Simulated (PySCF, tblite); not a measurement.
**C₃H₉Ge₂NO: geometry, infrared bands and NMR shifts**

What infrared bands and NMR shifts should C₃H₉Ge₂NO (`C=CC(=O)[NH][GeH2][GeH3]`) show?

Computed with tblite 0.8.0 and PySCF 2.14.0, with density-fitted response routines of our own, on a single molecule in the gas phase. Atoms count from 0, in the outputs and in this text.

## Step 1: Starting geometry

16 atoms, charge 0, multiplicity 1; geometry from: force field or distance geometry start.

Bonds of the start (Å): C0–C1 1.33, C1–C2 1.48, C2–O3 1.28, C2–N4 1.41, N4–Ge5 1.87, Ge5–Ge6 2.40, C0–H7 1.08, C0–H8 1.09, C1–H9 1.09, N4–H10 1.05, Ge5–H11 1.54, Ge5–H12 1.54, Ge6–H13 1.57, Ge6–H14 1.56, Ge6–H15 1.53.

## Step 2: Geometry optimisation with GFN2-xTB

Job settings and geometry (Å):

```
{"job": {"kind": "relax", "xc": "GFN2-xTB", "basis": "xTB"}, "charge": 0, "multiplicity": 1}
C     -3.351700     0.559400    -0.114800
C     -2.384200    -0.178300     0.410700
C     -1.086000    -0.140200    -0.294400
O     -0.989200     0.583500    -1.349600
N     -0.024000    -0.903900     0.226100
Ge     1.650800    -0.926100    -0.606800
Ge     2.902100     0.861600     0.395000
H     -3.147700     1.137100    -1.006000
H     -4.332400     0.571300     0.367900
H     -2.527400    -0.772000     1.314300
H     -0.210800    -1.464900     1.089700
H      2.353500    -2.270800    -0.317200
H      1.560600    -0.663200    -2.117200
H      3.739500     0.202900     1.547200
H      1.935600     1.915000     1.020900
H      3.903700     1.497400    -0.577300
```

Run with:

```
> OMP_NUM_THREADS=1 python probes_run.py task.json out
```

One launch serves the whole session: the jobs run in the order shown.

Standard output:

```text
step      E/eV     max force
  0    -593.74465    4.396
  1    -593.96744    3.114
  2    -594.09194    0.995
  3    -594.19392    0.855
  4    -594.23675    0.938
  5    -594.27424    0.610
  6    -594.30250    0.478
  7    -594.32304    0.413
  8    -594.33960    0.446
  9    -594.35590    0.347
 10    -594.37216    0.378
 11    -594.38242    0.255
 12    -594.38788    0.155
 13    -594.39173    0.169
 14    -594.39492    0.176
 15    -594.39786    0.133
 16    -594.40093    0.163
 17    -594.40457    0.187
 18    -594.40857    0.230
 19    -594.41218    0.234
 20    -594.41502    0.154
 21    -594.41767    0.156
 22    -594.42113    0.179
 23    -594.42621    0.302
 24    -594.43263    0.381
 25    -594.43871    0.300
 26    -594.44380    0.180
 27    -594.44818    0.192
 28    -594.45233    0.207
 29    -594.45706    0.226
 30    -594.46191    0.244
 31    -594.46600    0.202
 32    -594.46876    0.259
 33    -594.47149    0.144
 34    -594.47389    0.098
 35    -594.47648    0.092
 36    -594.47776    0.102
 37    -594.48053    0.122
 38    -594.48298    0.129
 39    -594.48528    0.109
 40    -594.48713    0.114
 41    -594.48904    0.136
 42    -594.49162    0.147
 43    -594.49495    0.141
 44    -594.49815    0.113
 45    -594.50025    0.087
 46    -594.50148    0.096
 47    -594.50247    0.097
 48    -594.50379    0.107
 49    -594.50546    0.089
 50    -594.50693    0.095
 51    -594.50770    0.090
 52    -594.50842    0.065
 53    -594.50914    0.072
 54    -594.50979    0.059
 55    -594.51029    0.049
 56    -594.51069    0.046
 57    -594.51106    0.044
 58    -594.51144    0.050
 59    -594.51186    0.053
 60    -594.51232    0.053
 61    -594.51277    0.054
 62    -594.51314    0.055
 63    -594.51345    0.047
 64    -594.51375    0.048
 65    -594.51411    0.052
 66    -594.51457    0.063
 67    -594.51519    0.079
 68    -594.51607    0.080
 69    -594.51731    0.103
 70    -594.51890    0.121
 71    -594.52061    0.125
 72    -594.52218    0.106
 73    -594.52342    0.079
 74    -594.52457    0.094
 75    -594.52605    0.123
 76    -594.52812    0.214
 77    -594.53073    0.269
 78    -594.53340    0.262
 79    -594.53595    0.177
 80    -594.53808    0.087
 81    -594.53918    0.082
 82    -594.54023    0.079
 83    -594.54124    0.116
 84    -594.54236    0.114
 85    -594.54348    0.148
 86    -594.54306    0.234
 87    -594.54454    0.054
 88    -594.54478    0.053
 89    -594.54566    0.065
 90    -594.54611    0.062
 91    -594.54713    0.055
 92    -594.54778    0.059
 93    -594.54861    0.057
 94    -594.54931    0.063
 95    -594.55009    0.075
 96    -594.55100    0.064
 97    -594.55224    0.088
 98    -594.55383    0.087
 99    -594.55555    0.153
100    -594.55845    0.185
101    -594.56106    0.168
102    -594.56413    0.169
103    -594.56465    0.091
104    -594.56623    0.118
105    -594.56731    0.098
106    -594.56836    0.086
107    -594.56923    0.095
108    -594.57008    0.145
109    -594.57115    0.147
110    -594.57241    0.103
111    -594.57369    0.101
112    -594.57504    0.078
113    -594.57615    0.095
114    -594.57724    0.092
115    -594.57870    0.107
116    -594.58114    0.107
117    -594.58404    0.135
118    -594.58653    0.148
119    -594.58421    0.445
120    -594.58971    0.120
121    -594.59102    0.099
122    -594.59431    0.121
123    -594.59570    0.129
124    -594.59698    0.117
125    -594.59795    0.080
126    -594.59914    0.098
127    -594.60100    0.147
128    -594.60301    0.121
129    -594.60548    0.108
130    -594.60786    0.250
131    -594.60794    0.289
132    -594.61191    0.127
133    -594.61393    0.167
134    -594.61620    0.170
135    -594.61777    0.182
136    -594.61888    0.214
137    -594.62022    0.099
138    -594.62143    0.074
139    -594.62302    0.124
140    -594.62469    0.111
141    -594.62635    0.088
142    -594.62791    0.131
143    -594.62938    0.060
144    -594.63043    0.068
145    -594.63096    0.102
146    -594.63146    0.077
147    -594.63196    0.052
148    -594.63285    0.070
149    -594.63392    0.089
150    -594.63495    0.094
151    -594.63646    0.112
152    -594.63840    0.132
153    -594.64077    0.181
154    -594.64284    0.144
155    -594.64464    0.189
156    -594.64701    0.176
157    -594.64868    0.105
158    -594.65046    0.118
159    -594.65148    0.076
160    -594.65250    0.077
161    -594.65324    0.086
162    -594.65417    0.090
163    -594.65512    0.093
164    -594.65602    0.096
165    -594.65706    0.132
166    -594.65822    0.122
167    -594.65860    0.094
168    -594.65925    0.066
169    -594.65945    0.049
170    -594.65964    0.025
171    -594.65979    0.025
172    -594.65990    0.036
173    -594.66003    0.022
174    -594.66018    0.023
175    -594.66029    0.053
176    -594.66044    0.068
177    -594.66066    0.069
178    -594.66096    0.053
179    -594.66120    0.041
180    -594.66138    0.047
181    -594.66151    0.046
182    -594.66167    0.042
183    -594.66189    0.047
184    -594.66210    0.049
185    -594.66230    0.041
186    -594.66252    0.035
187    -594.66274    0.035
188    -594.66296    0.050
189    -594.66317    0.037
190    -594.66335    0.037
191    -594.66351    0.029
192    -594.66364    0.028
193    -594.66373    0.025
194    -594.66379    0.020
195    -594.66385    0.017
196    -594.66392    0.017
197    -594.66399    0.021
198    -594.66403    0.020
199    -594.66406    0.019
200    -594.66409    0.015
201    -594.66414    0.013
202    -594.66418    0.015
203    -594.66423    0.016
204    -594.66427    0.016
205    -594.66431    0.018
206    -594.66436    0.021
207    -594.66441    0.024
208    -594.66446    0.023
209    -594.66451    0.019
210    -594.66456    0.021
211    -594.66460    0.015
212    -594.66462    0.011
213    -594.66463    0.006
```

Relaxation path: (not every step is listed)

```csv
step,energy from step 0 (eV),largest force (eV/Å)
0,0.0000,4.3964
1,-0.2228,3.1135
2,-0.3473,0.9955
3,-0.4493,0.8550
4,-0.4921,0.9384
5,-0.5296,0.6102
6,-0.5579,0.4781
7,-0.5784,0.4130
8,-0.5950,0.4456
28,-0.7077,0.2069
48,-0.7591,0.1066
68,-0.7714,0.0795
88,-0.8001,0.0530
108,-0.8254,0.1451
128,-0.8584,0.1213
148,-0.8882,0.0702
168,-0.9146,0.0661
188,-0.9183,0.0502
208,-0.9198,0.0230
209,-0.9199,0.0186
210,-0.9199,0.0210
211,-0.9199,0.0145
212,-0.9200,0.0106
213,-0.9200,0.0064
```

Close pairs (by a distance rule), those that changed most:

| bond | before (Å) | after (Å) | change (Å) |
| --- | --- | --- | --- |
| Ge6–H14 | 1.561 | 1.489 | -0.072 |
| C2–N4 | 1.408 | 1.344 | -0.064 |
| C2–O3 | 1.283 | 1.227 | -0.057 |
| Ge6–H15 | 1.534 | 1.489 | -0.045 |
| Ge6–H13 | 1.569 | 1.528 | -0.042 |
| N4–H10 | 1.047 | 1.009 | -0.038 |
| Ge5–H11 | 1.545 | 1.522 | -0.022 |
| Ge5–Ge6 | 2.401 | 2.380 | -0.021 |

The final coordinates are the input of the step that follows.

## Step 3: Harmonic vibrations with GFN2-xTB

Job settings and geometry (Å):

```
{"job": {"kind": "ir", "xc": "GFN2-xTB", "basis": "xTB"}, "charge": 0, "multiplicity": 1}
C     -2.998222     0.911755     0.136984
C     -2.242995    -0.167739    -0.000768
C     -0.763248    -0.073936    -0.003834
O     -0.187143     1.001711     0.120628
N     -0.087189    -1.225925    -0.150142
Ge     1.787235    -1.248878    -0.170445
Ge     2.399433     1.034719     0.106206
H     -2.536909     1.879559     0.248781
H     -4.073742     0.868379     0.141459
H     -2.669429    -1.155407    -0.115907
H     -0.641935    -2.062949    -0.246474
H      2.053813    -2.301049     0.897093
H      2.035124    -2.007318    -1.467114
H      3.926431     1.081879     0.100992
H      2.005276     1.585360     1.431887
H      1.985903     1.888784    -1.040758
```

Standard output:

```text
mode    cm-1     km/mol
  1      53.2      6.20
  2      60.1      0.86
  3      99.3      5.86
  4     128.3      0.00
  5     169.0      4.96
  6     252.6      8.18
  7     258.1      7.45
  8     274.3     58.91
  9     320.5     23.25
 10     342.1      2.88
 11     447.6     16.52
 12     489.1     25.48
 13     512.1     23.96
 14     564.1     36.41
 15     583.5    242.77
 16     622.1     70.38
 17     642.2     58.14
 18     666.2    343.55
 19     746.5    361.23
 20     753.9     19.19
 21     828.6    263.00
 22     874.9    127.97
 23     897.8    153.02
 24     908.2     40.43
 25     912.5      8.47
 26    1014.5     26.68
 27    1047.8      0.77
 28    1152.8      8.09
 29    1276.8     44.80
 30    1355.2    208.56
 31    1382.2    162.53
 32    1644.2    314.48
 33    1678.1     58.98
 34    1797.9    517.07
 35    1813.8    406.15
 36    1867.1    662.47
 37    2026.7    252.10
 38    2090.9    455.82
 39    3056.3     32.28
 40    3102.2      5.86
 41    3137.3     25.02
 42    3426.8      0.72
```

Which atoms move in the most intense modes:

```
cm⁻¹  km/mol                                   atoms
 666   343.6               N4 21 %, O3 17 %, C1 17 %
 746   361.2  H15 26 %, H14 26 %, H11 14 %, H12 14 %
 829   263.0            H15 32 %, H14 31 %, H13 18 %
1644   314.5                        C2 54 %, O3 26 %
1798   517.1            H12 38 %, H11 37 %, H13 21 %
1814   406.1            H13 74 %, H12 12 %, H11 11 %
1867   662.5                      H11 50 %, H12 49 %
2091   455.8                      H15 49 %, H14 49 %
```

## Step 4: NMR shieldings: PBE0/pcSseg-1

Same as in step 3 but for these lines:

```diff
@@ -1,2 +1,2 @@
-{"job": {"kind": "ir", "xc": "GFN2-xTB", "basis": "xTB"}, "charge": 0, "multiplicity": 1}
+{"job": {"kind": "nmr", "xc": "PBE0", "basis": "pcSseg-1"}, "charge": 0, "multiplicity": 1}
 C     -2.998222     0.911755     0.136984
```

Level: GIAO PBE0/pcSseg-1 NMR shielding, non-relativistic, gas phase.

Standard output:

```text
coarse grid: 62920 points
cycle   1  E = -4402.2382833420  dE = -3.706e-01  |g| = 1.421e+00  |ddm| = 3.881e+00
cycle   2  E = -4401.6478864247  dE =  5.904e-01  |g| = 2.148e+00  |ddm| = 2.747e+00
cycle   3  E = -4402.3631902370  dE = -7.153e-01  |g| = 6.547e-01  |ddm| = 2.448e+00
cycle   4  E = -4402.4395296922  dE = -7.634e-02  |g| = 1.181e-01  |ddm| = 5.220e-01
cycle   5  E = -4402.4408205794  dE = -1.291e-03  |g| = 6.784e-02  |ddm| = 1.206e-01
cycle   6  E = -4402.4418089082  dE = -9.883e-04  |g| = 1.263e-02  |ddm| = 5.549e-02
cycle   7  E = -4402.4418382694  dE = -2.936e-05  |g| = 3.375e-03  |ddm| = 1.339e-02
cycle   8  E = -4402.4418409142  dE = -2.645e-06  |g| = 1.308e-03  |ddm| = 3.584e-03
final grid: 130248 points
cycle   9  E = -4402.4418256229  dE =  7.968e-07  |g| = 2.340e-03  |ddm| = 3.338e-03
cycle  10  E = -4402.4418223971  dE =  3.226e-06  |g| = 4.416e-03  |ddm| = 5.027e-03
cycle  11  E = -4402.4418268715  dE = -4.474e-06  |g| = 4.031e-04  |ddm| = 3.376e-03
cycle  12  E = -4402.4418269019  dE = -3.042e-08  |g| = 4.602e-05  |ddm| = 3.111e-04
cycle  13  E = -4402.4418269023  dE = -4.366e-10  |g| = 7.705e-06  |ddm| = 4.417e-05
converged SCF energy = -4402.4418269023

GIAO shielding tensors (ppm)
atom      isotropic    diamagn.    paramagn.     s11        s22        s33       span
  0 C       47.716     252.188    -204.473    -74.958     43.263    174.843    249.801
  1 C       49.436     259.177    -209.741    -61.125     72.006    137.428    198.553
  2 C       13.884     248.967    -235.083    -61.819      7.644     95.825    157.644
  3 O      -33.117     406.338    -439.455   -290.505   -129.900    321.053    611.558
  4 N      147.723     334.457    -186.734     59.904    165.635    217.632    157.728
  5 Ge    1515.538    2755.386   -1239.848   1453.618   1466.015   1626.982    173.364
  6 Ge    1655.215    2753.071   -1097.856   1635.878   1650.945   1678.823     42.944
  7 H       24.813      31.433      -6.620     21.576     23.382     29.480      7.905
  8 H       25.627      27.035      -1.408     23.055     25.213     28.613      5.558
  9 H       25.797      31.848      -6.051     23.552     23.883     29.956      6.404
 10 H       27.544      36.046      -8.502     20.292     28.482     33.857     13.565
 11 H       26.898      28.854      -1.956     19.780     22.166     38.747     18.966
 12 H       26.896      28.851      -1.955     19.785     22.153     38.751     18.967
 13 H       27.979      27.709       0.269     20.573     22.275     41.088     20.515
 14 H       27.342      28.863      -1.521     20.234     23.191     38.603     18.369
 15 H       27.338      28.860      -1.522     20.229     23.184     38.600     18.371
```

It took 83 s on 1 thread of Arm Neoverse N1, shared host; peak memory 0.96 GiB.

Shifts follow as δ = σ(reference) − σ, with reference shieldings (ppm) from runs at the same level and on the same kind of geometry: ¹H TMS 31.72, ¹³C TMS 186.9, ¹⁵N NH3 267.7, ¹⁷O H2O 336.1, ⁷³Ge GeMe4 1331. The references are single molecules in the gas phase, so shifts against H2O, NH3, PH3, H3PO4 or CFCl3 are not on the usual liquid scales and can be off by tens of ppm. Atoms listed in one row are averaged.

```
        atoms                                environment  σ (ppm)  δ (ppm)
           C2                      amide carbonyl carbon     13.9    173.0
           C0                 β carbon of a C=C–C=O unit     47.7    139.2
           C1                 α carbon of a C=C–C=O unit     49.4    137.5
           H7   hydrogen on a β carbon of a C=C–C=O unit    24.81     6.90
           H8   hydrogen on a β carbon of a C=C–C=O unit    25.63     6.09
           H9  hydrogen on an α carbon of a C=C–C=O unit    25.80     5.92
     H11, H12    hydrogen on a germanium bonded to Ge, N    26.90     4.82
          H10         hydrogen on an amide-type nitrogen    27.54     4.17
H13, H14, H15       hydrogen on a germanium bonded to Ge    27.55     4.16
           O3                 amide-type carbonyl oxygen    -33.1    369.2
           N4                        amide-type nitrogen    147.7    120.0
          Ge5             germanium bonded to Ge, N, 2 H     1516     -185
          Ge6                germanium bonded to Ge, 3 H     1655     -324
```

The run also stored atomic charges by several schemes (e):

```csv
atoms,Mulliken,IAO,Hirshfeld,ESP fit
C0,-0.07,-0.25,-0.06,-0.21
C1,-0.30,-0.20,-0.06,-0.40
C2,0.61,0.42,0.16,0.72
O3,-0.51,-0.52,-0.24,-0.49
N4,-0.72,-0.55,-0.20,-0.64
Ge5,0.37,0.48,0.29,0.32
Ge6,0.08,0.29,0.20,0.12
```

Mayer bond orders: C0–C1 1.96, C1–C2 0.96, C2–O3 1.75, C2–N4 1.17, N4–Ge5 0.69, Ge5–Ge6 0.92.

## Step 5: What came out

| quantity | value |
| --- | --- |
| strongest single infrared mode (GFN2-xTB) | 1867 cm⁻¹, 662 km/mol |
| zero-point energy (GFN2-xTB) | 64.7 kcal/mol |
| ¹³C shifts against TMS (PBE0/pcSseg-1) | 173.0, 139.2, 137.5 ppm |
| ¹H shifts against TMS (PBE0/pcSseg-1, means over atoms taken as alike) | 6.90, 6.09, 5.92, 4.82, 4.17, 4.16 ppm |
| ¹⁷O shifts against H2O (PBE0/pcSseg-1) | 369.2 ppm |
| ¹⁵N shifts against NH3 (PBE0/pcSseg-1) | 120.0 ppm |
| ⁷³Ge shifts against GeMe4 (PBE0/pcSseg-1) | -185, -324 ppm |

What this shows: Relaxing lowered the energy by 0.920 eV in 213 steps; the close pair that moved most is Ge6–H14, from 1.561 to 1.489 Å. All 42 modes are real, so the xTB geometry is a minimum. The strongest single mode, at 1867 cm⁻¹, moves mainly H11 and H12. GFN2-xTB is a fitted tight-binding method: band positions and strengths are rough. Its intensities can rank the bands wrongly. The most deshielded carbon is C2 (amide carbonyl carbon), at 173.0 ppm: it is a carbonyl in resonance with an O or N lone pair, the region of acids, esters and amides. At PBE0/pcSseg-1: Shielding is most anisotropic at O3 (span 612 ppm, paramagnetic term -439 ppm). Spin-orbit coupling is left out, which matters for shieldings and couplings at and beside the heavy atoms.
